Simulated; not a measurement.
# MgSiC2: the cost of one run

Method: DFT PBE, scalar-relativistic, plane waves, PAW.

1 further run of the same task is left out (it didn't finish).

### Step 1. The structure to begin with

The structure is orthorhombic, space group Amm2 (No. 38). The conventional cell has a = 3.575 Å, b = 4.426 Å, c = 5.916 Å, α = 90.00°, β = 90.00°, γ = 90.00°. Mg (site symmetry mm2) has 8 C at 2.61 to 2.64 Å and 6 Si at 2.92 Å in its first shell of neighbours. Si (site symmetry mm2) is surrounded by 4 C at 1.91 to 1.95 Å. C (site symmetry m) has 1 C at 1.35 Å and 2 Si at 1.91 to 1.95 Å in its first shell of neighbours.

As a file:

```cif
data_structure
_symmetry_space_group_name_H-M 'P 1'
_symmetry_Int_Tables_number 1
_cell_length_a 3.5749
_cell_length_b 3.6944
_cell_length_c 3.6944
_cell_angle_alpha 73.603
_cell_angle_beta 90.000
_cell_angle_gamma 90.000
_cell_volume 46.81
loop_
_atom_site_label
_atom_site_type_symbol
_atom_site_fract_x
_atom_site_fract_y
_atom_site_fract_z
_atom_site_occupancy
Mg1 Mg 0.00000 0.00025 0.00025 1
Si1 Si 0.50000 0.61053 0.61053 1
C1 C 0.50000 0.14811 0.45312 1
C2 C 0.50000 0.45312 0.14811 1
```

The cell is invented: species swapped into a database cell of TbNiC2 (Amm2, No. 38), with Mg on the Tb sites and Si on the Ni sites. Lengths come from tabulated atomic sizes and are only a guess.

### Step 2. Probe: one point on a coarse mesh

The input, input.yaml:

```yaml
crystal:
  lattice:
    - [3.57492937, 0.0, 0.0]
    - [0.0, 2.21310581, 2.95818165]
    - [0.0, -2.21310581, 2.95818165]
  atoms:
    - { symbol: Mg, position: [0.0, 0.00024931, 0.00024931] }
    - { symbol: Si, position: [0.5, 0.61053038, 0.61053038] }
    - { symbol: C, position: [0.5, 0.14810574, 0.4531166] }
    - { symbol: C, position: [0.5, 0.4531166, 0.14810574] }
basis:
  ecutwfc: 420
kpoints:
  mp_grid: { grid: [6, 6, 6] }
hamiltonian:
  xc: pbe
scf:
  occupations: { method: gaussian, width: 0.1 }
  lower_state_search: "off"
output:
  forces: true
  stress: true
  eigenvalues: true
```

Run with:

```bash
> dft run input.yaml --threads 1 --pin off --max-ram 2560MiB --backend cpu --events-out ev --progress --plain --runs-dir out
```

**Question.** How long does this run take on 1 thread of Intel Xeon at 2.50GHz (Skylake/Cascade Lake), shared host, and how much memory does it need?

About 5.4 s, with a peak of 0.35 GiB.
